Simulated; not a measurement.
# Ca started on a Hf site and Ca started on a Hf site in perovskite SrHfO3, 40 atoms, charge 0, part 2 of 3

PAW. Earlier steps stand in the parts before.

## 3. HSE06 single point

in.yaml

```yaml
crystal:
  lattice:
    - [8.211132, 0.000000, 0.000000]
    - [0.000000, 8.211132, 0.000000]
    - [0.000000, 0.000000, 8.211132]
  atoms:
    - { symbol: Sr, position: [0.004293, 0.021672, 0.983406] }
    - { symbol: Sr, position: [0.983786, 0.978841, 0.509339] }
    - { symbol: Sr, position: [0.014859, 0.516746, 0.997981] }
    - { symbol: Sr, position: [0.977229, 0.498288, 0.508454] }
    - { symbol: Sr, position: [0.528434, 0.000643, 0.007588] }
    - { symbol: Sr, position: [0.483960, 0.984294, 0.498388] }
    - { symbol: Sr, position: [0.517599, 0.523404, 0.009258] }
    - { symbol: Sr, position: [0.491169, 0.480850, 0.486491] }
    - { symbol: Ca, position: [0.247786, 0.236780, 0.239150], spin: 0.167 }
    - { symbol: Ca, position: [0.252939, 0.262714, 0.742762], spin: 0.167 }
    - { symbol: Hf, position: [0.247988, 0.752462, 0.257129] }
    - { symbol: Hf, position: [0.252273, 0.746527, 0.760100] }
    - { symbol: Hf, position: [0.758195, 0.249162, 0.245660] }
    - { symbol: Hf, position: [0.742754, 0.252273, 0.741937] }
    - { symbol: Hf, position: [0.752691, 0.749017, 0.252378] }
    - { symbol: Hf, position: [0.747318, 0.750128, 0.750918] }
    - { symbol: O, position: [0.276600, 0.141631, 0.982393], spin: 0.167 }
    - { symbol: O, position: [0.224439, 0.345020, 0.484829], spin: 0.167 }
    - { symbol: O, position: [0.207471, 0.785588, 0.013532] }
    - { symbol: O, position: [0.290632, 0.716833, 0.513624] }
    - { symbol: O, position: [0.694649, 0.271123, 0.991382] }
    - { symbol: O, position: [0.811642, 0.230684, 0.492332] }
    - { symbol: O, position: [0.772908, 0.714020, 0.001105] }
    - { symbol: O, position: [0.726703, 0.786519, 0.500803] }
    - { symbol: O, position: [0.988718, 0.274826, 0.169144], spin: 0.167 }
    - { symbol: O, position: [0.983885, 0.296749, 0.785551], spin: 0.167 }
    - { symbol: O, position: [0.000249, 0.712834, 0.290614] }
    - { symbol: O, position: [0.998075, 0.718642, 0.723884] }
    - { symbol: O, position: [0.517871, 0.197994, 0.278996], spin: 0.167 }
    - { symbol: O, position: [0.511054, 0.225956, 0.670003], spin: 0.167 }
    - { symbol: O, position: [0.502545, 0.781220, 0.223106] }
    - { symbol: O, position: [0.500164, 0.784251, 0.792050] }
    - { symbol: O, position: [0.223835, 0.983495, 0.334067], spin: 0.167 }
    - { symbol: O, position: [0.207975, 0.992909, 0.724047], spin: 0.167 }
    - { symbol: O, position: [0.293391, 0.507211, 0.224103], spin: 0.167 }
    - { symbol: O, position: [0.278228, 0.515349, 0.833708], spin: 0.167 }
    - { symbol: O, position: [0.789257, 0.995859, 0.216228] }
    - { symbol: O, position: [0.778093, 0.001788, 0.775254] }
    - { symbol: O, position: [0.718871, 0.497964, 0.277489] }
    - { symbol: O, position: [0.713036, 0.503958, 0.712960] }
  symmetry: { detect: false }
kpoints:
  mp_grid: { grid: [1, 1, 1], shift: [0.25, 0.25, 0.25] }
hamiltonian:
  xc: hse06
magnetization:
  spin_polarized: true
scf:
  occupations: { method: fermi_dirac, width: 0.01 }
output:
  forces: true
  eigenvalues: true
  populations: true
  eigenstates: { kpoints: [[0.25, 0.25, 0.25]], e_range: [-6.0, 6.0], localisation: true }
```

Launch:

```bash
$ dft run in.yaml --threads 8 --pin off --max-ram 118750MiB --runs-dir r --events-out ev --progress --plain --backend cuda --devices 0, --max-vram 170GiB
```

Only the run's report was kept, not its log:

```tsv
item	value
plane waves	10827
k points	1
bands	242
electrons	400
SCF iterations	122
outer exchange loops	5
free energy (eV)	-140012.1580
E at zero smearing (eV)	-140012.1580
Fermi energy (eV)	9.156
magnetisation (μB)	4.000
largest force (eV/Å)	0.980 on atom 14
```

Run time: 22 s. Hardware: 1 × NVIDIA GB200 with 8 threads of Arm Neoverse-V2, shared host; peak host memory 2.6 GiB.

The program warns that the k points sampled are too few to trust the gap.

Spacing of the frontier levels at the single k point (¼, ¼, ¼): 0.58 eV (8.865 to 9.447 eV).

The states next to the gap (eigenstates.tsv), from the top filled level:

```tsv
level (eV)	spin	filling	atoms sharing it	main element	its share	largest atom
-0.31	up	1.00	13.9	O	0.95	O37 (0.16)
-0.29	down	1.00	14.6	O	0.94	O30 (0.13)
-0.24	down	1.00	16.7	O	0.94	O25 (0.14)
-0.21	down	1.00	16.1	O	0.93	O19 (0.14)
-0.18	down	1.00	10.3	O	0.94	O30 (0.22)
0.00	down	1.00	10.8	O	0.93	O26 (0.19)
0.58	down	0.00	7.2	O	0.94	O20 (0.25)
0.81	down	0.00	5.8	O	0.94	O26 (0.28)
```

The largest force by HSE06 is 0.98 eV/Å, on Hf14: the geometry is not this level's minimum.

Where the spin sits (Löwdin, μB): O17 +0.78, O18 +0.76, O26 +0.38, O34 +0.36, O35 +0.34, O20 +0.32.

## 4. r²SCAN single point

in.yaml, as its differences from that of step 3:

```diff
@@ -50,3 +50,3 @@
 hamiltonian:
-  xc: hse06
+  xc: r2scan
 magnetization:
```

Launch:

```bash
$ dft run in.yaml --threads 8 --pin off --max-ram 118750MiB --runs-dir r --events-out ev --progress --plain --backend cuda --devices 0, --max-vram 170GiB
```

The program printed:

```text
Pseudopotentials: kind: paw
Functional definition: r2SCAN
  parameter k0 = 0.174
  parameter k1 = 0.065
  parameter a1 = 4.9479
  exchange = r2scan_x(k0 = k0, k1 = k1, a1 = a1)
  correlation = r2scan_c
Crystal: 40 atoms, lattice volume = 553.617 Å³
Basis set: ecut = 500 eV, 13997 PW (Γ), exchange–correlation on 240×240×240 points (64 copies of the dense FFT grid, shifted against one another)
Bands: 242, of which v1, the nominal top of the filled ones, is band 200 counted from 1 (199 counted from 0)
Symmetry: 1 space group operations
k-points: 1
Non-local potential: Sr, projectors of the file, l = 0: 3, l = 1: 2, l = 2: 2
Non-local potential: Ca, projectors of the file, l = 0: 3, l = 1: 2, l = 2: 2
Non-local potential: Hf, projectors of the file, l = 0: 3, l = 1: 2, l = 2: 2, l = 3: 3
Non-local potential: O, projectors of the file, l = 0: 2, l = 1: 2, l = 2: 1
PAW form: soft (Blöchl's): semilocal exchange-correlation on the pseudo side does not see the compensation charge
PAW frozen core: Sr, regenerated for the run's functional (the file was generated under x = pbe(κ = 0.804, μ = 0.2195149727645171), c = pbe(β = 0.06672455060314922))
PAW frozen core: Ca, regenerated for the run's functional (the file was generated under x = pbe(κ = 0.804, μ = 0.2195149727645171), c = pbe(β = 0.06672455060314922))
PAW frozen core: Hf, regenerated for the run's functional (the file was generated under x = pbe(κ = 0.804, μ = 0.2195149727645171), c = pbe(β = 0.06672455060314922))
PAW frozen core: O, regenerated for the run's functional (the file was generated under x = pbe(κ = 0.804, μ = 0.2195149727645171), c = pbe(β = 0.06672455060314922))
PAW one-centre angular grid: Sr, 302 points (default); XC on 160 Gauss nodes
PAW one-centre angular grid: Ca, 302 points (default); XC on 160 Gauss nodes
PAW one-centre angular grid: Hf, 974 points (default); XC on 160 Gauss nodes
PAW one-centre angular grid: O, 302 points (default); XC on 160 Gauss nodes
Initial density: superposition of atomic densities (chi_scale 0.1, normalization cell, long waves kept (reshape's long-wave potential 0.22 eV rms))
Starting moments: Σ|m| = 2.004 μB on 12 of 40 sites
Initial wavefunctions: pseudopotential atomic-orbital guess
Functional: x = r2scan, c = r2scan; τ floored in thin density (d = 2e-4 eV/Å³)
SCF iter   1: F=—  HF=-140194.267920 eV  |F-HF|=—  |Δ(HF+E_count)|=         —  Δρ=4.89e-2 (↑4.45e-2 ↓4.89e-2)  dr2=4.94e1  dr2_τ=5.33e-1  dr2_m=2.05e-1  M=2.054 μB ∫|m|=2.223 μB  β_m=1.00  ethr=3.10e-3  ⟨swp⟩=6.0  Hψ=1876  notcnv=0  defer=44
Mixer restart at iter 1: flushing history
[... from here the SCF cycle lines were not kept, up to the last twenty ...]
preconditioner: auto → Resta (q_TF=auto, 2.584 Å⁻¹)  ε∞=4.2  [insulator: Δε(μ)=0.063 eV  Ē_g=15.978 eV  σ=0.010 eV  W_gap=0.91  n_scr=170 (ndim 8)  ℏωp=28.8 eV  f_vac=0.000  D(μ)=10.92/eV (n_scr^D=80)  ε∞_Penn≈4.2]
spin=Collinear: Resta preconditioning applied to the charge; magnetization (m = ρ↑ − ρ↓) channel mixes plain (no charge-response kernel on spin).
SCF iter   2: F=—  HF=-140184.153816 eV  |F-HF|=—  |Δ(HF+E_count)|=    1.01e1  Δρ=2.67e-2 (↑2.26e-2 ↓2.67e-2)  dr2=1.32e1  dr2_τ=1.85e-1  dr2_m=2.02e-1  M=3.025 μB ∫|m|=3.185 μB  β_m=0.42  ethr=3.10e-3  ⟨swp⟩=3.0  Hψ=834  notcnv=0  defer=72  κ⁻¹=1.0e0(r=1)
preconditioner: auto → Kerker (q_TF=auto, 2.584 Å⁻¹)  [metal: Δε(μ)=0.001 eV  Ē_g=15.712 eV  σ=0.010 eV  W_gap=0.02  n_scr=170 (ndim 8)  ℏωp=28.8 eV  f_vac=0.000  D(μ)=49.98/eV (n_scr^D=618)]
spin=Collinear: Kerker preconditioning applied to the charge; magnetization (m = ρ↑ − ρ↓) channel mixes plain (no charge-response kernel on spin).
SCF iter   3: F=—  HF=-140187.861564 eV  |F-HF|=—  |Δ(HF+E_count)|=    3.71e0  Δρ=1.68e-2 (↑1.68e-2 ↓1.48e-2)  dr2=4.53e0  dr2_τ=5.56e-2  dr2_m=2.40e-1  M=4.000 μB ∫|m|=4.196 μB  β_m=0.79  ethr=3.10e-3  ⟨swp⟩=2.0  Hψ=696  notcnv=0  defer=72  κ⁻¹=4.3e-2(r=2)
SCF iter   4: F=—  HF=-140193.735217 eV  |F-HF|=—  |Δ(HF+E_count)|=    5.87e0  Δρ=1.18e-2 (↑8.92e-3 ↓1.18e-2)  dr2=2.52e0  dr2_τ=1.93e-2  dr2_m=5.32e-2  M=4.000 μB ∫|m|=4.443 μB  β_m=1.00  ethr=1.13e-3  ⟨swp⟩=2.5  Hψ=842  notcnv=0  defer=72  κ⁻¹=2.1e-2(r=3)
SCF iter   5: F=—  HF=-140195.691004 eV  |F-HF|=—  |Δ(HF+E_count)|=    1.96e0  Δρ=7.35e-3 (↑6.49e-3 ↓7.35e-3)  dr2=1.46e0  dr2_τ=7.36e-3  dr2_m=7.60e-3  M=4.000 μB ∫|m|=4.557 μB  β_m=0.92  ethr=6.30e-4  ⟨swp⟩=2.5  Hψ=717  notcnv=0  defer=72  κ⁻¹=9.2e-3(r=4)
SCF iter   6: F=—  HF=-140196.004957 eV  |F-HF|=—  |Δ(HF+E_count)|=   3.14e-1  Δρ=4.40e-3 (↑4.40e-3 ↓4.37e-3)  dr2=5.36e-1  dr2_τ=4.80e-3  dr2_m=1.16e-2  M=4.000 μB ∫|m|=4.628 μB  β_m=1.00  ethr=3.66e-4  ⟨swp⟩=2.5  Hψ=761  notcnv=0  defer=72  κ⁻¹=2.3e-3(r=5)
SCF iter   7: F=—  HF=-140196.000848 eV  |F-HF|=—  |Δ(HF+E_count)|=         —  Δρ=3.59e-3 (↑2.43e-3 ↓3.59e-3)  dr2=2.58e-1  dr2_τ=1.80e-3  dr2_m=5.08e-3  M=4.000 μB ∫|m|=4.615 μB  β_m=1.00  ethr=1.34e-4  ⟨swp⟩=2.0  Hψ=848  notcnv=0  defer=74
Mixer restart at iter 7: flushing history
SCF iter   8: F=—  HF=-140196.010152 eV  |F-HF|=—  |Δ(HF+E_count)|=         —  Δρ=2.15e-3 (↑2.01e-3 ↓2.15e-3)  dr2=1.66e-1  dr2_τ=1.05e-3  dr2_m=4.91e-4  M=4.000 μB ∫|m|=4.610 μB  β_m=1.00  ethr=6.46e-5  ⟨swp⟩=2.0  Hψ=488  notcnv=0  defer=74
Mixer restart at iter 8: flushing history
preconditioner: auto → Resta (q_TF=auto, 2.584 Å⁻¹)  ε∞=4.0  [insulator: Δε(μ)=0.078 eV  Ē_g=17.579 eV  σ=0.010 eV  W_gap=0.96  n_scr=170 (ndim 8)  ℏωp=30.3 eV  f_vac=0.008  D(μ)=3.97/eV (n_scr^D=18)  ε∞_Penn≈4.0]
spin=Collinear: Resta preconditioning applied to the charge; magnetization (m = ρ↑ − ρ↓) channel mixes plain (no charge-response kernel on spin).
SCF iter   9: F=—  HF=-140196.008144 eV  |F-HF|=—  |Δ(HF+E_count)|=   2.01e-3  Δρ=1.83e-3 (↑1.59e-3 ↓1.83e-3)  dr2=9.27e-2  dr2_τ=6.26e-4  dr2_m=5.49e-4  M=4.000 μB ∫|m|=4.608 μB  β_m=1.00  ethr=4.15e-5  ⟨swp⟩=2.0  Hψ=490  notcnv=0  defer=74  κ⁻¹=1.0e0(r=1)
SCF iter  10: F=—  HF=-140196.023358 eV  |F-HF|=—  |Δ(HF+E_count)|=   1.52e-2  Δρ=1.34e-3 (↑7.47e-4 ↓1.34e-3)  dr2=1.87e-2  dr2_τ=1.98e-4  dr2_m=9.74e-4  M=4.000 μB ∫|m|=4.596 μB  β_m=1.00  ethr=2.32e-5  ⟨swp⟩=3.0  Hψ=793  notcnv=0  defer=74  κ⁻¹=1.2e-2(r=2)
SCF iter  11: F=—  HF=-140196.031343 eV  |F-HF|=—  |Δ(HF+E_count)|=   7.99e-3  Δρ=8.98e-4 (↑6.26e-4 ↓8.98e-4)  dr2=9.82e-3  dr2_τ=7.37e-5  dr2_m=2.07e-4  M=4.000 μB ∫|m|=4.591 μB  β_m=1.00  ethr=4.66e-6  ⟨swp⟩=2.0  Hψ=721  notcnv=0  defer=74  κ⁻¹=5.2e-3(r=3)
SCF iter  12: F=—  HF=-140196.034935 eV  |F-HF|=—  |Δ(HF+E_count)|=         —  Δρ=4.80e-4 (↑4.02e-4 ↓4.80e-4)  dr2=2.57e-3  dr2_τ=2.52e-5  dr2_m=4.20e-5  M=4.000 μB ∫|m|=4.587 μB  β_m=1.00  ethr=2.46e-6  ⟨swp⟩=2.0  Hψ=802  notcnv=0  defer=74
Mixer restart at iter 12: flushing history
SCF iter  13: F=—  HF=-140196.035229 eV  |F-HF|=—  |Δ(HF+E_count)|=   2.94e-4  Δρ=3.71e-4 (↑3.08e-4 ↓3.71e-4)  dr2=1.53e-3  dr2_τ=1.46e-5  dr2_m=2.26e-5  M=4.000 μB ∫|m|=4.588 μB  β_m=1.00  ethr=6.43e-7  ⟨swp⟩=1.5  Hψ=485  notcnv=0  defer=74  κ⁻¹=1.0e0(r=1)
SCF iter  14: F=—  HF=-140196.035648 eV  |F-HF|=—  |Δ(HF+E_count)|=   4.19e-4  Δρ=1.74e-4 (↑1.28e-4 ↓1.74e-4)  dr2=3.65e-4  dr2_τ=3.01e-6  dr2_m=7.80e-6  M=4.000 μB ∫|m|=4.588 μB  β_m=1.00  ethr=3.83e-7  ⟨swp⟩=2.0  Hψ=813  notcnv=0  defer=74  κ⁻¹=1.3e-2(r=2)
SCF iter  15: F=—  HF=-140196.035725 eV  |F-HF|=—  |Δ(HF+E_count)|=   7.69e-5  Δρ=9.49e-5 (↑7.69e-5 ↓9.49e-5)  dr2=1.05e-4  dr2_τ=1.18e-6  dr2_m=1.86e-6  M=4.000 μB ∫|m|=4.588 μB  β_m=1.00  ethr=9.11e-8  ⟨swp⟩=2.0  Hψ=718  notcnv=0  defer=74  κ⁻¹=5.1e-3(r=3)
SCF iter  16: F=—  HF=-140196.035750 eV  |F-HF|=—  |Δ(HF+E_count)|=   2.46e-5  Δρ=5.96e-5 (↑4.69e-5 ↓5.96e-5)  dr2=3.76e-5  dr2_τ=3.84e-7  dr2_m=7.96e-7  M=4.000 μB ∫|m|=4.588 μB  β_m=1.00  ethr=2.63e-8  ⟨swp⟩=2.0  Hψ=691  notcnv=0  defer=74  κ⁻¹=4.4e-3(r=4)
SCF iter  17: F=—  HF=-140196.035765 eV  |F-HF|=—  |Δ(HF+E_count)|=   1.46e-5  Δρ=3.01e-5 (↑2.38e-5 ↓3.01e-5)  dr2=1.03e-5  dr2_τ=8.02e-8  dr2_m=2.03e-7  M=4.000 μB ∫|m|=4.588 μB  β_m=1.00  ethr=9.39e-9  ⟨swp⟩=2.0  Hψ=793  notcnv=0  defer=74  κ⁻¹=1.0e-3(r=5)
SCF iter  18: F=—  HF=-140196.035767 eV  |F-HF|=—  |Δ(HF+E_count)|=   2.80e-6  Δρ=1.68e-5 (↑1.45e-5 ↓1.68e-5)  dr2=3.17e-6  dr2_τ=3.49e-8  dr2_m=5.56e-8  M=4.000 μB ∫|m|=4.588 μB  β_m=1.00  ethr=2.58e-9  ⟨swp⟩=2.0  Hψ=709  notcnv=0  defer=74  κ⁻¹=4.5e-4(r=6)
SCF iter  19: F=—  HF=-140196.035768 eV  |F-HF|=—  |Δ(HF+E_count)|=   4.93e-7  Δρ=9.59e-6 (↑6.87e-6 ↓9.59e-6)  dr2=8.32e-7  dr2_τ=1.17e-8  dr2_m=4.04e-8  M=4.000 μB ∫|m|=4.588 μB  β_m=1.00  ethr=7.92e-10  ⟨swp⟩=2.0  Hψ=798  notcnv=0  defer=74  κ⁻¹=1.5e-4(r=7)
SCF iter  20: F=—  HF=-140196.035768 eV  |F-HF|=—  |Δ(HF+E_count)|=   2.15e-7  Δρ=4.97e-6 (↑3.75e-6 ↓4.97e-6)  dr2=2.65e-7  dr2_τ=3.18e-9  dr2_m=8.43e-9  M=4.000 μB ∫|m|=4.588 μB  β_m=1.00  ethr=2.08e-10  ⟨swp⟩=2.0  Hψ=718  notcnv=0  defer=74  κ⁻¹=6.6e-5(r=8)
SCF iter  21: F=—  HF=-140196.035768 eV  |F-HF|=—  |Δ(HF+E_count)|=   1.02e-7  Δρ=3.09e-6 (↑2.27e-6 ↓3.09e-6)  dr2=9.93e-8  dr2_τ=9.15e-10  dr2_m=2.55e-9  M=4.000 μB ∫|m|=4.588 μB  β_m=1.00  ethr=6.63e-11  ⟨swp⟩=2.0  Hψ=792  notcnv=0  defer=74  κ⁻¹=1.9e-5(r=8)
SCF iter  22: F=—  HF=-140196.035768 eV  |F-HF|=—  |Δ(HF+E_count)|=   4.01e-8  Δρ=1.78e-6 (↑1.27e-6 ↓1.78e-6)  dr2=3.49e-8  dr2_τ=3.10e-10  dr2_m=1.13e-9  M=4.000 μB ∫|m|=4.588 μB  β_m=1.00  ethr=2.48e-11  ⟨swp⟩=2.0  Hψ=793  notcnv=0  defer=74  κ⁻¹=4.0e-5(r=8)
SCF iter  23: F=—  HF=-140196.035768 eV  |F-HF|=—  |Δ(HF+E_count)|=   1.54e-8  Δρ=3.30e-6 (↑7.78e-7 ↓3.30e-6)  dr2=1.05e-7  dr2_τ=1.46e-9  dr2_m=1.16e-8  M=4.000 μB ∫|m|=4.588 μB  β_m=1.00  ethr=8.72e-12  ⟨swp⟩=2.0  Hψ=782  notcnv=0  defer=74  κ⁻¹=3.5e-5(r=8)
SCF iter  24: F=-140196.035768 eV  HF=-140196.035768 eV  |F-HF|=3.87e-9  |Δ(HF+E_count)|=   1.75e-9  Δρ=9.06e-7 (↑4.03e-7 ↓9.06e-7)  dr2=7.41e-9  dr2_τ=1.38e-10  dr2_m=7.65e-10  M=4.000 μB ∫|m|=4.588 μB  ethr=8.72e-12  ⟨swp⟩=13.5  Hψ=2441  notcnv=0
SCF 1 converged in 24 iterations: F = -140196.035768 eV  dr2 = 7.41e-9
this state was not tested for a lower state beside it, because the mixer in use, unlike msr1, does not test its closes by its own steps (another_mixer; see scf.mixing.algorithm and scf.lower_state_search)
NSCF: frozen V_eff on 1 k-points
SCF converged after 24 iterations
Magnetization: 4.0000 μB (202.0000 up, 198.0000 down)
Absolute magnetization: 4.6020 μB (∫|ρ↑−ρ↓|, with the PAW one-centre terms)
Spin contamination: 0.0298 ħ² per cell (⟨S²⟩ above its minimum at these occupations)
Per-site moments (μB) at R_I (Å): [(-0.0034305335941979954, 1.00786499580528), (0.0015150558620841002, 1.0068580539714673), (-0.0001291739817798691, 1.0076550781755091), (-0.0014708239430669256, 0.9884391176401632), (-0.002040648532577847, 0.9812795741916623), (-0.0006286653703161205, 1.008115531169572), (0.001963616945671414, 1.00580755471999), (-0.0017129448333877315, 1.0138525481143577), (0.009 [...]
Free energy (F): -140196.035768 eV
Harris-Foulkes:  -140196.035768 eV  (|F-HF|=3.87e-9)
Internal energy: -140196.033611 eV  (E = F + TS)
E sigma→0 (E₀):  -140196.034690 eV
Entropy (-TS):   -0.002157 eV (-0.054 meV/atom)
Fermi energy:    9.447574 eV
--- Per-component energies (eV) ---
  E_band       = -1474.288829
  E_kinetic    = 9313.795132
  E_local      = -56120.645282  (includes V_loc(G=0)·N_el)
  E_nonlocal   = -4598.639234
  E_hartree    = 24268.402236
  E_xc         = -5068.741892
  E_vxc        = -6140.502398  (∫ρ·V_xc dr)
  E_paw        = -69007.469980  (= ΣΔE_a)
  E_vpaw       = 7184.684732  (= ΣTr[D̂ρ^β])
  E_aug_tail   = 0.024656  (compensation charges beyond the density's cutoff)
  E_vtau       = 350.188870  (kinetic-family band-sum trace: ∫τ·v_τ [+ j·A + Jᵃ·Aᵃ] dr)
  E_ewald      = -38982.312173
  E_core_change = -0.447074  (= ΣΔE_core)
  E_smearing   = -0.002157  (= −TS)
  E_closure    = 0.000000  (closes the sum)
  Σ components = -140196.035768   (vs F -140196.035768, Δ=0.00e0)
--- Forces (eV/Å), atoms counted from 1 ---
  atom   1  Sr    -0.10948907    -0.10973512     0.01102460
  atom   2  Sr    -0.04134636    -0.02261809     0.02476784
  atom   3  Sr    -0.01441829     0.05521327     0.04951931
  atom   4  Sr    -0.13869972     0.09909985    -0.01559577
  atom   5  Sr     0.09185655    -0.10711889    -0.01979670
  atom   6  Sr     0.08663373     0.01298689     0.07856571
  atom   7  Sr     0.01485417     0.01718987     0.00413562
  atom   8  Sr     0.18301592     0.02249644     0.00359110
  atom   9  Ca     0.00758844    -0.00744937    -0.06395763
  atom  10  Ca     0.05551377    -0.00264761    -0.01889870
  atom  11  Hf    -0.00242517    -0.15448819    -0.21117679
  atom  12  Hf    -0.04999101     0.15869016     0.19968857
  atom  13  Hf     0.08424893    -0.01603872     0.07907533
  atom  14  Hf    -0.22771099    -0.00463376    -0.14350665
  atom  15  Hf    -0.00351983     0.00623410    -0.00834295
  atom  16  Hf     0.00040500    -0.05074021     0.00080470
  atom  17  O      0.03534307     0.10084980    -0.00880946
  atom  18  O     -0.05262917     0.03163361    -0.11834233
  atom  19  O      0.02768647    -0.01542451     0.04498948
  atom  20  O     -0.07985520     0.00493051    -0.07688459
  atom  21  O      0.07870879     0.00562406    -0.02644803
  atom  22  O     -0.00361898    -0.00126567     0.02718856
  atom  23  O      0.00489733     0.05233186     0.01341995
  atom  24  O     -0.00724201    -0.04644803    -0.00381538
  atom  25  O     -0.04674695    -0.00485148     0.06830659
  atom  26  O      0.05875016    -0.05251397     0.02425396
  atom  27  O      0.04308622     0.02705906    -0.02717889
  atom  28  O      0.01147701    -0.00068595     0.01752657
  atom  29  O     -0.01460906     0.03506107    -0.04409300
  atom  30  O      0.01626315    -0.00052125     0.07996431
  atom  31  O     -0.03703338     0.00158547     0.04266822
  atom  32  O     -0.01235446    -0.01314082    -0.05812611
  atom  33  O      0.00209843     0.00219959    -0.02247512
  atom  34  O      0.04191068     0.05613426     0.02186805
  atom  35  O     -0.05513887    -0.10075281     0.14120741
  atom  36  O      0.02291467     0.00396446    -0.08805073
  atom  37  O     -0.00299592     0.00767306     0.01811653
  atom  38  O     -0.00163701     0.03480116    -0.01737115
  atom  39  O      0.02523097    -0.01202823    -0.02531119
  atom  40  O      0.00891624    -0.01263807     0.04753158
  max |Σ_I F_I| component: 6.18e-5 eV/Å
--- Band table (eV) ---
  k-point 0 ↑: bands = [... 188 lower levels ..., "8.6747", "8.7000", "8.7184", "8.7791", "8.8118", "8.8411", "8.8899", "8.9287", "8.9617", "9.0131", "9.0748", "9.1094", "9.1229", "9.1834", "14.7356", "14.8156", "15.1853", "15.3786", "15.6536", "15.7455", "15.8126", "15.8533", "15.9075", "16.1335", ... 30 higher levels ...]
  k-point 0 ↓: bands = [... 188 lower levels ..., "9.0139", "9.0724", "9.0838", "9.1107", "9.1395", "9.2021", "9.2226", "9.2825", "9.3145", "9.4099", "9.4853", "9.6099", "10.3194", "10.5448", "14.7346", "14.8162", "15.2079", "15.4071", "15.7313", "15.7701", "15.8410", "15.8740", "15.9382", "16.1733", ... 30 higher levels ...]
--- Löwdin populations: 40 sites ---
  site symbol       q [e]    m [muB]
     0     Sr      8.2377    -0.0054
     1     Sr      8.2327    -0.0025
     2     Sr      8.2353    -0.0029
     3     Sr      8.2353    -0.0039
     4     Sr      8.2354    -0.0042
     5     Sr      8.2357    -0.0031
     6     Sr      8.2321    -0.0014
     7     Sr      8.2360    -0.0046
     8     Ca      8.2983    -0.0005
     9     Ca      8.2986    -0.0015
    10     Hf     24.7130    -0.0461
    11     Hf     24.7148    -0.0400
    12     Hf     24.7308    -0.0360
    13     Hf     24.7289    -0.0414
    14     Hf     24.7239    -0.0106
    15     Hf     24.7252    -0.0053
    16      O      6.9552     0.7202
    17      O      6.9745     0.6927
    18      O      6.8562     0.1198
    19      O      6.8444     0.1924
    20      O      6.8640     0.1915
    21      O      6.8995     0.0781
    22      O      6.9171     0.0061
    23      O      6.9081     0.0033
    24      O      7.0104     0.1575
    25      O      6.9520     0.3209
    26      O      6.8902     0.0440
    27      O      6.9258     0.0132
    28      O      6.9679     0.2726
    29      O      7.0106     0.1571
    30      O      6.9215     0.0195
    31      O      6.8986     0.0190
    32      O      6.9780     0.2308
    33      O      6.9193     0.4021
    34      O      6.9344     0.3631
    35      O      7.0047     0.1654
    36      O      6.8737     0.0995
    37      O      6.9252     0.0054
    38      O      6.9164     0.0071
    39      O      6.8873     0.0453
  spilling = 0.007378 (of n_electrons = 400.000000)
```

It took 5 s on 1 × NVIDIA GB200 with 8 threads of Arm Neoverse-V2, shared host; peak host memory 2.4 GiB.

At the single k point (¼, ¼, ¼) the filled levels end at 9.410 eV and the empty ones begin at 9.485 eV, a spacing of 0.08 eV.

The states next to the gap (eigenstates.tsv), from the top filled level:

```tsv
level (eV)	spin	filling	atoms sharing it	main element	its share	largest atom
-0.23	up	1.00	16.0	O	0.96	O40 (0.12)
-0.21	down	1.00	21.7	O	0.94	O25 (0.11)
-0.19	down	1.00	17.5	O	0.93	O25 (0.12)
-0.13	down	1.00	15.9	O	0.94	O30 (0.13)
-0.10	down	1.00	15.2	O	0.95	O29 (0.16)
0.00	down	0.98	19.4	O	0.94	–
0.08	down	0.02	11.4	O	0.94	O33 (0.17)
0.20	down	0.00	8.8	O	0.95	O26 (0.21)
```

The largest force by r²SCAN is 0.27 eV/Å, on Hf14: the geometry is not this level's minimum.

Where the spin sits (Löwdin, μB): O17 +0.72, O18 +0.69, O34 +0.40, O35 +0.36, O26 +0.32, O29 +0.27.

[end of part 2 of 3]
